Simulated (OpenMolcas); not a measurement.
# A workflow on Si

Wanted: a series of 9 runs (ROHF/cc-pVTZ, CASSCF(4,4)/cc-pVTZ, CASPT2(4,4)/cc-pVTZ, CASPT2[IPEA 0](4,4)/cc-pVTZ, SC-NEVPT2(4,4)/cc-pVTZ, PC-NEVPT2(4,4)/cc-pVTZ, MC-PDFT[tPBE](4,4)/cc-pVTZ, MC-PDFT[ftPBE](4,4)/cc-pVTZ, and more) of Si. 

The results are computed with OpenMolcas 26.06.

52 further runs of the same task are left out: 52 set aside as unsound or not needed.

### 1 A single-point energy at ROHF/cc-pVTZ (run 1)

Input file step1.input:

```
&GATEWAY
BasLib
$CurrDir
Coord
1
angstrom
Si       0.000000       0.000000       0.000000
Basis
cc-pVTZ
Group
NoSym
&SEWARD
&SCF
UHF
Spin
3
PrOrbitals
1 2
&RASSCF
FileOrb
$Project.UnaOrb
Spin
3
Nactel
2 0 0
Inactive
6
Ras2
2
OutOrbitals
Canonical
OrbListing
NoCore
```

The basis set cc-pVTZ is read from a file made from the Basis Set Exchange's data (not shown).

The run is started by

```
$ export MOLCAS_MEM=1860
$ pymolcas step1.input > step1.log
```

The program printed:

```text
--- Start Module: gateway ---

                                              &GATEWAY

                       available to each process: 1.9 GB of memory, 1 thread

 Basis Set     1 Label: SI.CC-PVTZ
 Basis set is read from library:.
 basistype.tbl is not found

++    Symmetry information:
      ---------------------

                    Character Table for C1

                             E
                    a        1  x, y, xy, Rz, z, xz, Ry, yz, Rx, I
--

++    Basis set information:
      ----------------------

      Basis set label: SI.CC-PVTZ.........

      Electronic valence basis set:
      ------------------
      Associated Effective Charge  14.000000 au
      Associated Actual Charge     14.000000 au
      Nuclear Model: Point charge

      Shell  nPrim  nBasis  Cartesian Spherical Contaminant
         s      15       5        X
         p       9       4        X
         d       2       2                 X
         f       1       1                 X
--

++    Molecular structure info:
      -------------------------

                    ************************************************
                    **** Cartesian Coordinates / bohr, angstrom ****
                    ************************************************

     Center  Label                x              y              z                     x              y              z
        1      SI1              0.000000       0.000000       0.000000              0.000000       0.000000       0.000000
--

            Nuclear Potential Energy              0.00000000 au

--- Stop Module: gateway /rc=_RC_ALL_IS_WELL_ ---

--- Start Module: seward ---

                                              &SEWARD

                       available to each process: 1.9 GB of memory, 1 thread

               SEWARD will generate:
                  Multipole Moment integrals up to order  2
                  Kinetic Energy integrals
                  Nuclear Attraction integrals (point charge)
                  One-Electron Hamiltonian integrals
                  Velocity integrals
                  Orbital angular momentum around (  0.0000   0.0000   0.0000 )
                  Velocity quadrupole around (  0.0000   0.0000   0.0000 )
                  Two-Electron Repulsion integrals

                   Integrals are discarded if absolute value <: 1.00E-14
                   Integral cutoff threshold is set to       <: 1.00E-16

            Nuclear Potential Energy              0.00000000 au

      Basis set specifications :
      Symmetry species         a
      Basis functions           34

--- Stop Module: seward /rc=_RC_ALL_IS_WELL_ ---
--- Module seward spent 2 seconds ---

--- Start Module: scf ---

                                                &SCF

                       available to each process: 1.9 GB of memory, 1 thread

++    Input section:
      --------------

      Header of the integral files:

      Cartesian coordinates in angstrom:
      -----------------------------------------------------
      No.  Label        X            Y            Z
      -----------------------------------------------------
       1   SI1        0.00000000   0.00000000   0.00000000
      -----------------------------------------------------
      Nuclear repulsion energy =    0.00000000
--

++    Orbital specifications:
      -----------------------

      Symmetry species               1
                                     a
      Frozen orbitals                0
      Start temperature = 0.500
      End temperature   = 0.010
      Temperature Factor= 0.460
      Deleted orbitals               0
      Total number of orbitals      34
      Number of basis functions     34
--

      Molecular charge                           0.000

++    Optimization specifications:
      ----------------------------

      SCF Algorithm: Conventional USCF
      D(i)-D(i-1) density differences are used
      Number of density matrices in core                 5
      Maximum number of NDDO SCF iterations            400
      Maximum number of HF SCF iterations              400
      Threshold for SCF energy change             1.00E-09
      Threshold for density matrix                1.00E-04
      Threshold for Fock matrix                   1.50E-04
      Threshold for linear dependence             1.00E-09
      Threshold at which DIIS is turned on        1.50E-01
      Maximum depth in the DIIS procedure                5
      Maximum depth in the BFGS Hessian update          30
      Threshold at which QNR/C2DIIS is turned on  7.50E-02
      Threshold for Norm(delta) (QNR/C2DIIS)      1.00E-03
      All orbitals punched on: UHFORB
--

      Input vectors read from INPORB
      Orbital file label: *Guess orbitals

++ Convergence information
                               UHF SCF        iterations: Energy and convergence statistics

Iter     Tot. SCF        One-elec.       Two-elec.     Energy      Max Dij or  Max Fij      DNorm      TNorm      AccCon     Time
         Energy          Energy          Energy        Change      Delta Norm                                                in Sec.
   1  -288.367188233  -400.121455594   111.754267361   0.00E+00    7.96E-02*   4.35E-01*    5.29E+00   6.26E+01   None         0.
   2  -287.905155672  -397.813557850   109.908402178   4.62E-01*   6.01E-02*   3.14E-14     3.75E+00   6.20E+01   EDIIS        0.
   3  -288.514507038  -399.499122741   110.984615704  -6.09E-01*   3.40E-02*   1.88E-02*    1.11E+00   6.23E+01   EDIIS        0.
[... 9 lines of this table left out ...]
  13  -288.855281706  -400.518398016   111.663116310  -8.18E-03*   2.84E-02*   1.37E-02*    3.81E-01   6.26E+01   EDIIS        0.

[... 11 lines left out ...]
       Convergence after  19 Iterations
[... 3 lines left out ...]
 *                                             SCF/KS-DFT Program, Final results                                             *
 *                                                       Final Results                                                       *
[... 98 lines left out ...]
      Title: Natural orbitals
[... 36 lines left out ...]
      Dipole Moment (debye):
[... 31 lines left out ...]
      Nuclear repulsion energy =    0.00000000
[... 57 lines left out ...]
      The MO-coefficients are taken from the file:
      step1.UnaOrb
      Title:UHF natural orbitals

      Total molecular charge    0.00

      ************************************************************************************************************************
      *                                            Wave function control section                                             *
      ************************************************************************************************************************

                                         RASSCF iterations: Energy and convergence statistics
                                         ----------------------------------------------------

          iter iter root      energy       change     param      element    value   shift minimum  type update hh:mm:ss
 Nr of preliminary CI iterations:   1
        1   1    8    1  -288.85207648    0.00E+00  -2.55E-03    6   9 1  6.37E-03*  0.34   0.00    SX    NO    0:00:00
        2   1    7    1  -288.85213883   -6.24E-05*  1.22E-03    6   9 1  3.07E-03*  0.34   0.00    SX    NO    0:00:00
        3   1    7    1  -288.85214899   -1.02E-05*  5.82E-04    6   9 1  1.46E-03*  0.34   0.00    SX    NO    0:00:00
        4   1    7    1  -288.85215095   -1.97E-06* -2.76E-04    6   9 1  6.91E-04*  0.34   0.00    SX    NO    0:00:00
        5   1    6    1  -288.85215137   -4.21E-07*  2.46E-04    6   9 1  3.25E-04*  0.34   1.89    LS   YES    0:00:00
        6   1    5    1  -288.85215149   -1.20E-07* -1.87E-05    6  15 1  4.22E-05   0.34   1.00    QN   YES    0:00:00
        7   1    4    1  -288.85215149   -3.33E-09   1.41E-05    6  15 1  1.93E-05   0.34   1.61    QN   YES    0:00:00
      Convergence after  7 iterations
        8   1    4    1  -288.85215150   -6.41E-10   1.41E-05    6   9 1 -2.99E-06   0.34   1.61    QN   YES    0:00:00

      ************************************************************************************************************************
                                                      Wave function printout:
                       occupation of active orbitals, and spin coupling of open shells (u,d: Spin up or down)
      ************************************************************************************************************************

      Note: transformation to natural orbitals
      has been made, which may change the order of the CSFs.

      printout of CI-coefficients larger than  0.05 for root  1
      energy=    -288.852151
      conf/sym  11     Coeff  Weight
             1  uu   1.00000 1.00000

      Natural orbitals and occupation numbers for root  1
      sym 1:   1.000000   1.000000

      ************************************************************************************************************************
      *                                                    Final results                                                     *
      ************************************************************************************************************************

++    Final optimization conditions:
      ------------------------------

      Average CI energy                            -288.85215150
      RASSCF energy for state  1                   -288.85215150
      Super-CI energy                                -0.00000000
      RASSCF energy change                           -0.00000000
      Max change in MO coefficients               4.627E-05
      Max non-diagonal density matrix element     1.412E-05
      Maximum BLB matrix element                 -2.985E-06
      (orbital pair   6,   9 in symmetry   1)
      Norm of electronic gradient            4.718E-06
--

      Final state energy(ies):
      ------------------------

::    RASSCF root number  1 Total energy:   -288.85215150

++    Molecular orbitals:
      -------------------

      All orbitals are eigenfunctions of the PT2 Fock matrix

      Molecular orbitals for symmetry species 1: a

      Orbital                 1         2         3         4         5         6         7         8         9
      Energy           -68.8115   -6.1555   -4.2559   -4.2544   -4.2544   -0.5390   -0.1079   -0.1079    0.0096

     1 SI1    1s         1.0000    0.0000   -0.0000   -0.0000    0.0000   -0.0000   -0.0000    0.0000   -0.0000
[... 32 lines of this table left out ...]
    34 SI1    4f3+      -0.0000    0.0000   -0.0000    0.0000   -0.0001   -0.0000   -0.0000   -0.0000    0.0000
--

      Von Neumann Entropy (Root   1) =  1.00000

      Mulliken population analysis for root number:  1
      -----------------------------------------------

++    Molecular charges:
      ------------------

      Mulliken charges per centre and basis function type
      ---------------------------------------------------

                SI1
      1s       5.9999
      2px      3.0000
      2pz      2.4931
      2py      2.5069
      3d2+     0.0000
      3d1+     0.0000
      3d0      0.0000
      3d1-     0.0001
      3d2-     0.0000
      4f3+     0.0000
      4f2+     0.0000
      4f1+     0.0000
      4f0      0.0000
      4f1-     0.0000
      4f2-     0.0000
      4f3-     0.0000
      Total   14.0000

      N-E     -0.0000

      Total electronic charge=   14.000000

      Total            charge=   -0.000000
--

      Expectation values of various properties for root number:  1
      -----------------------------------------------------------

++    Molecular properties:
      ---------------------

      Charge (e):
                      =   -0.0000
      Dipole Moment (debye):
      Origin of the operator (angstrom)=    0.0000    0.0000    0.0000
                   X=  9.4627E-13               Y=  2.4747E-12               Z= -5.2936E-13           Total=  2.7018E-12
      Quadrupole Moment (debye*angstrom):
      Origin of the operator (angstrom)=    0.0000    0.0000    0.0000
                  XX= -1.5971E+01              XY= -1.7080E-05              XZ=  1.7315E-05              YY= -1.3571E+01
                  YZ= -2.4332E+00              ZZ= -1.3504E+01
      In traceless form (debye*angstrom)
                  XX= -2.4334E+00              XY= -2.5620E-05              XZ=  2.5972E-05              YY=  1.1666E+00
                  YZ= -3.6498E+00              ZZ=  1.2669E+00
--

      Mulliken spin population analysis for root number:  1
      ---------------------------------------------------

++    Molecular charges:
      ------------------

      Mulliken spin population per centre and basis function type
      ---------------------------------------------------

                SI1
      1s       0.0000
      2px      1.0000
      2pz      0.4931
      2py      0.5069
      3d2+     0.0000
      3d1+     0.0000
      3d0      0.0000
      3d1-     0.0000
      3d2-     0.0000
      4f3+     0.0000
      4f2+     0.0000
      4f1+     0.0000
      4f0      0.0000
      4f1-     0.0000
      4f2-     0.0000
      4f3-     0.0000
      Total    2.0000

      Total electronic spin=    2.000000
--

      Canonical orbitals are written to the RASORB file
      Natural orbitals for root   1 are written to the RASORB.1 file
      Spin density orbitals for root   1 are written to the SPDORB.1 file

--- Stop Module: rasscf /rc=_RC_ALL_IS_WELL_ ---
--- Module rasscf spent 2 seconds ---

.##################.
.# Happy landing! #.
.##################.

    Timing: Wall=8.66 User=6.60 System=1.64
```

It took 9.3 s on 1 thread of AMD EPYC (Zen 3), shared host; peak memory 0.37 GiB.

### 2 The Si atom: the energy at CASSCF(4,4)/cc-pVTZ (run 2)

Input file step2.inp:

```
&GATEWAY
 BASLIB=$CurrDir
 COORD
 1
 angstrom
 Si       0.000000       0.000000       0.000000
 BASIS=cc-pVTZ
 GROUP=NoSym

&SEWARD

&RASSCF
 FILEORB=$CurrDir/step1.RasOrb
 SPIN=3
 NACTEL=4 0 0
 INACTIVE=5
 RAS2=4
 ORBLISTING=NoCore
```

The basis set cc-pVTZ is read from a file made from the Basis Set Exchange's data (not shown).

Run the same way, it converges to -288.86543 Eh (log not shown).

### 3 The Si atom: the energy at CASPT2(4,4)/cc-pVTZ (run 3)

Input file step3.input:

```
&gateway
baslib = $CurrDir
coord
1
angstrom
Si       0.000000       0.000000       0.000000
basis = cc-pVTZ
group = NoSym
&seward
&rasscf
fileorb = $CurrDir/step2.RasOrb
spin = 3
nactel = 4 0 0
inactive = 5
ras2 = 4
orblisting = NoCore
&caspt2
ipea = 0.25
imaginary = 0.1
frozen = 5
```

The basis set cc-pVTZ is read from a file made from the Basis Set Exchange's data (not shown).

Run the same way, it converges to -288.91495 Eh (log not shown).

Runs 4 to 8 aren't shown in full; the table further down has their settings and results.

### 4 The Si atom: the energy at MRCI(4,4)/cc-pVTZ (run 9)

Input file step9.input:

```
&GATEWAY
 BasLib
 $CurrDir
 Coord
 1
 angstrom
 Si       0.000000       0.000000       0.000000
 Basis
 cc-pVTZ
 Group
 NoSym

&SEWARD

&RASSCF
 FileOrb
 $CurrDir/step2.RasOrb
 Spin
 3
 Nactel
 4 0 0
 Inactive
 5
 Ras2
 4
 OrbListing
 NoCore

&MOTRA
 LumOrb
 Frozen
 5

&GUGA
 Electrons
 4
 Spin
 3
 Inactive
 0
 Active
 4
 CIAll
 1

&MRCI
 SDCI
```

The basis set cc-pVTZ is read from a file made from the Basis Set Exchange's data (not shown).

Run the same way, it converges to -288.93232 Eh (log not shown).

### 5 Overview of the runs

```csv
run,level,active rule,inactive,energy (Eh),dipole moment (D) of the reference,wall time
1,ROHF/cc-pVTZ,–,–,-288.852151,0.00,9.3 s
2,"CASSCF(4,4)/cc-pVTZ",full valence,5,-288.865428,0.00,6.6 s
3,"CASPT2(4,4)/cc-pVTZ",full valence,5,-288.914955,0.00,6.6 s
4,"CASPT2[IPEA 0](4,4)/cc-pVTZ",full valence,5,-288.924569,0.00,6.6 s
5,"SC-NEVPT2(4,4)/cc-pVTZ",full valence,5,-288.917515,0.00,6 s
6,"PC-NEVPT2(4,4)/cc-pVTZ",full valence,5,-288.917713,0.00,6.3 s
7,"MC-PDFT[tPBE](4,4)/cc-pVTZ",full valence,5,-289.219201,0.00,6.3 s
8,"MC-PDFT[ftPBE](4,4)/cc-pVTZ",full valence,5,-289.284378,0.00,6.6 s
9,"MRCI(4,4)/cc-pVTZ",full valence,5,-288.932322,0.00,6 s
```

### 6 Summary of results

```
                                      quantity          value
                  Si atom, run 9: total energy  -288.93232 Eh
Si atom, run 9: dipole moment (CASSCF density)         0.00 D
```

Below the ROHF energy at the same shape and in the same basis (cc-pVTZ): CASSCF(4,4) -13.3 mEh; CASPT2(4,4) -62.8 mEh; CASPT2[IPEA 0](4,4) -72.4 mEh; SC-NEVPT2(4,4) -65.4 mEh; PC-NEVPT2(4,4) -65.6 mEh; MRCI(4,4) -80.2 mEh. Active-space methods hold only the correlation inside their space unless a perturbation or CI step follows. All runs together took 60 s, the longest 9.3 s.
